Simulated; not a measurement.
**F2H2S2Sn: geometry optimisation in Python**

What geometry does F2H2S2Sn take? A script is to give a geometry optimisation; the system is F2H2S2Sn.

Program: the Python package of the program. Level of theory: B3LYP+D3(BJ)/def2-SVP. These are calculated values, not measurements.

**1. Starting point**

Bond lengths: F1–Sn2 1.985 Å, Sn2–F3 1.916 Å, Sn2–S4 2.352 Å, Sn2–S5 2.432 Å, S4–H6 1.390 Å, S5–H7 1.418 Å. Angles: F1–Sn2–F3 108.7°, F1–Sn2–S4 111.9°, F1–Sn2–S5 109.2°, F3–Sn2–S4 107.9°, F3–Sn2–S5 109.5°, S4–Sn2–S5 109.5°, Sn2–S4–H6 95.7°, Sn2–S5–H7 91.2°.

The script holds or builds the structure itself.

**2. The script**

Input file run_opt.py:

```python
"""Relax the F2H2S2Sn molecule."""

import logging
import sys

import dft as az
import numpy as np
import pandas as pd

logging.basicConfig(stream=sys.stdout, format="[%(levelname)s] %(message)s")
logger = logging.getLogger("f2h2s2sn")
logger.setLevel(logging.INFO)


def main() -> None:
    f2h2s2sn = (
        az.Crystal.molecule()
        .atom("F", (0.1955, -2.5878, 0.6676))
        .atom("Sn", (0.2221, -0.6318, 0.3307))
        .atom("F", (1.6006, 0.1579, 1.4026))
        .atom("S", (-1.8178, 0.3876, 0.9078))
        .atom("S", (0.6918, -0.2305, -2.0212))
        .atom("H", (-1.4572, 1.6641, 0.4918))
        .atom("H", (0.6263, 1.1724, -1.825))
    )

    calc = f2h2s2sn.calculation()
    calc = calc.basis(gaussian="def2-SVP")
    calc = calc.functional("b3lyp", dispersion="d3bj")
    symbols = [site.symbol for site in f2h2s2sn.cartesian_sites]
    start = np.array([site.position_ang for site in f2h2s2sn.cartesian_sites], dtype=float)
    def progress(event):
        if event["event"] == "relax_step":
            row = event["data"]
            logger.info(f"step {row['step']:3d}  E = {row['lagrangian_ev']:.6f} eV  max force {row['allowed_force_max_ev_ang']:.4f} eV/A")


    data = calc.relax(force_tolerance=0.01).session().plan().execute(on_event=progress).report
    end = np.array(data["positions_ang"])

    logger.info("reference energy %16.6f eV" % data["reference_energy_ev"])
    logger.info("total energy     %16.6f eV" % data["free_energy_ev"])
    print("occupied (up, down):", data["n_occupied"], " virtual:", data["n_virtual"], " frozen:", data["n_frozen"])

    logger.info("bond        before    after (A)")
    for i, j in [(0, 1), (1, 2), (1, 3), (1, 4), (3, 5), (4, 6)]:
        d0, d1 = (np.linalg.norm(xyz[i] - xyz[j]) for xyz in (start, end))
        print(f"{symbols[i]}{i}-{symbols[j]}{j}".ljust(10), f"{d0:8.4f} {d1:8.4f}")
    for i, j, k in [(0, 1, 2), (0, 1, 3), (0, 1, 4), (2, 1, 3), (2, 1, 4), (3, 1, 4), (1, 3, 5), (1, 4, 6)]:
        u, v = end[i] - end[j], end[k] - end[j]
        logger.info(f"angle {symbols[i]}{i}-{symbols[j]}{j}-{symbols[k]}{k}: {np.degrees(np.arccos(np.clip(u @ v / np.linalg.norm(u) / np.linalg.norm(v), -1, 1))):.2f} deg")

    charges = data["charge_distribution"]
    table = pd.DataFrame({"atom": symbols, "mulliken": charges["mulliken_charges_e"], "lowdin": charges["lowdin_charges_e"]})
    print(table.round(3).to_string())
    print("dipole (e A):", np.round(charges["dipole_moment_e_ang"], 4) + 0.0)
    with open("f2h2s2sn_opt.xyz", "w") as handle:
        handle.write(f"{len(symbols)}\nrelaxed F2H2S2Sn\n")
        handle.writelines(f"{s:2s} {x:11.6f} {y:11.6f} {z:11.6f}\n" for s, (x, y, z) in zip(symbols, end))


if __name__ == "__main__":
    main()
```

**3. Running it**

On the command line:

```console
> python run_opt.py
```

Log:

```text
[INFO] step   1  E = -32963.063957 eV  max force 1.3566 eV/A
[INFO] step   2  E = -32963.153689 eV  max force 1.0428 eV/A
[INFO] step   3  E = -32963.255689 eV  max force 0.3668 eV/A
[INFO] step   4  E = -32963.266906 eV  max force 0.1410 eV/A
[INFO] step   5  E = -32963.270842 eV  max force 0.0923 eV/A
[INFO] step   6  E = -32963.273118 eV  max force 0.0500 eV/A
[INFO] step   7  E = -32963.273759 eV  max force 0.0396 eV/A
[INFO] step   8  E = -32963.274585 eV  max force 0.0572 eV/A
[INFO] step   9  E = -32963.275184 eV  max force 0.0254 eV/A
[INFO] step  10  E = -32963.271663 eV  max force 0.5875 eV/A
[INFO] step  11  E = -32963.277724 eV  max force 0.0881 eV/A
[INFO] step  12  E = -32963.278302 eV  max force 0.3038 eV/A
[INFO] step  13  E = -32963.281698 eV  max force 0.1675 eV/A
[INFO] step  14  E = -32963.290889 eV  max force 0.0410 eV/A
[INFO] step  15  E = -32963.280568 eV  max force 0.6550 eV/A
[INFO] step  16  E = -32963.297527 eV  max force 0.1760 eV/A
[INFO] step  17  E = -32963.306830 eV  max force 0.2200 eV/A
[INFO] step  18  E = -32963.322792 eV  max force 0.1323 eV/A
[INFO] step  19  E = -32963.332517 eV  max force 0.0836 eV/A
[INFO] step  20  E = -32963.339493 eV  max force 0.0344 eV/A
[INFO] step  21  E = -32963.339861 eV  max force 0.1383 eV/A
[INFO] step  22  E = -32963.335205 eV  max force 0.4143 eV/A
[INFO] step  23  E = -32963.340951 eV  max force 0.0154 eV/A
[INFO] step  24  E = -32963.340292 eV  max force 0.1213 eV/A
[INFO] step  25  E = -32963.341241 eV  max force 0.0066 eV/A
[INFO] step  26  E = -32963.341232 eV  max force 0.0133 eV/A
[INFO] step  27  E = -32963.341260 eV  max force 0.0033 eV/A
[INFO] reference energy    -32962.985993 eV
[INFO] total energy        -32963.341507 eV
occupied (up, down): [37, 37]  virtual: [63, 63]  frozen: 0
[INFO] bond        before    after (A)
F0-Sn1       1.9850   1.9340
Sn1-F2       1.9165   1.9386
Sn1-S3       2.3523   2.4040
Sn1-S4       2.4317   2.4079
S3-H5        1.3902   1.3557
S4-H6        1.4181   1.3562
[INFO] angle F0-Sn1-F2: 102.44 deg
[INFO] angle F0-Sn1-S3: 106.36 deg
[INFO] angle F0-Sn1-S4: 112.95 deg
[INFO] angle F2-Sn1-S3: 113.13 deg
[INFO] angle F2-Sn1-S4: 104.31 deg
[INFO] angle S3-Sn1-S4: 116.85 deg
[INFO] angle Sn1-S3-H5: 91.07 deg
[INFO] angle Sn1-S4-H6: 89.98 deg
  atom  mulliken  lowdin
0    F    -0.403  -0.145
1   Sn     0.975  -0.010
2    F    -0.409  -0.152
3    S    -0.168   0.164
4    S    -0.191   0.146
5    H     0.091  -0.005
6    H     0.104   0.002
dipole (e A): [-0.2586  0.4836 -0.3308]
```

Run time: 2.9 min. Hardware: 1 thread of Arm Neoverse V1, shared host; peak memory 0.35 GiB.

f2h2s2sn_opt.xyz, as written:

```xyz
7
relaxed F2H2S2Sn
F     0.250083   -2.315950    0.573159
Sn    0.080058   -0.417128    0.247718
F     1.672172    0.295615    1.093548
S    -1.953270    0.275529    1.327187
S     0.330111    0.163333   -2.075748
H    -1.947099    1.446420    0.643847
H     1.629247    0.484081   -1.855411
```

Lines on the test bed's own set-up are left out of the output.

**4. The run's own record**

The report of the run holds:

```csv
item,value
SCF cycles in all,216
orbitals,100
total energy (eV),-32963.34151
```

**5. Path of the relaxation**

Step by step:

| step | energy from step 1 (eV) | largest force component (eV/Å) |
| --- | --- | --- |
| 1 | 0.0000 | 1.3566 |
| 2 | -0.0897 | 1.0428 |
| 3 | -0.1917 | 0.3668 |
| 4 | -0.2029 | 0.1410 |
| 5 | -0.2069 | 0.0923 |
| 6 | -0.2092 | 0.0500 |
| 7 | -0.2098 | 0.0396 |
| 8 | -0.2106 | 0.0572 |
| 9 | -0.2112 | 0.0254 |
| 10 | -0.2077 | 0.5875 |
| 11 | -0.2138 | 0.0881 |
| 12 | -0.2143 | 0.3038 |
| 13 | -0.2177 | 0.1675 |
| 14 | -0.2269 | 0.0410 |
| 15 | -0.2166 | 0.6550 |
| 16 | -0.2336 | 0.1760 |
| 17 | -0.2429 | 0.2200 |
| 18 | -0.2588 | 0.1323 |
| 19 | -0.2686 | 0.0836 |
| 20 | -0.2755 | 0.0344 |
| 21 | -0.2759 | 0.1383 |
| 22 | -0.2712 | 0.4143 |
| 23 | -0.2770 | 0.0154 |
| 24 | -0.2763 | 0.1213 |
| 25 | -0.2773 | 0.0066 |
| 26 | -0.2773 | 0.0133 |
| 27 | -0.2773 | 0.0033 |

Step 1 is the start. Steps 10, 15, 22, 24, 26 were tried and not accepted.

Before: Bond lengths: F1–Sn2 1.985 Å, Sn2–F3 1.916 Å, Sn2–S4 2.352 Å, Sn2–S5 2.432 Å, S4–H6 1.390 Å, S5–H7 1.418 Å. Angles: F1–Sn2–F3 108.7°, F1–Sn2–S4 111.9°, F1–Sn2–S5 109.2°, F3–Sn2–S4 107.9°, F3–Sn2–S5 109.5°, S4–Sn2–S5 109.5°, Sn2–S4–H6 95.7°, Sn2–S5–H7 91.2°.

After: Bond lengths: F1–Sn2 1.934 Å, Sn2–F3 1.939 Å, Sn2–S4 2.404 Å, Sn2–S5 2.408 Å, S4–H6 1.356 Å, S5–H7 1.356 Å. Angles: F1–Sn2–F3 102.4°, F1–Sn2–S4 106.4°, F1–Sn2–S5 112.9°, F3–Sn2–S4 113.1°, F3–Sn2–S5 104.3°, S4–Sn2–S5 116.8°, Sn2–S4–H6 91.1°, Sn2–S5–H7 90.0°.

**6. Results**

| quantity | value |
| --- | --- |
| total energy | -32963.3415 eV |
| dipole moment | 3.08 D |
| moves of the relaxation | 21 |
| energy gained | 0.277 eV |
| last largest force component | 0.0033 eV/Å |

The relaxation took 21 moves; the largest shift is 1.217 Å, of atom 7 (H). So large a move can change the bonding: the results belong to the relaxed structure. Notes:
- The end point is the stationary point reached from this start; no frequency run checks that it is a minimum, and the basis set is modest.
- def2 sets replace the cores of elements past krypton by effective core potentials.
- The Löwdin charges here are taken after orthogonalising the functions within each atom; they differ from plain Löwdin charges, and their signs can be unphysical.
- Total less reference energy is the dispersion correction.
- b3lyp holds the VWN-RPA fit, as in Gaussian; the form of ORCA and Turbomole is b3lyp5.
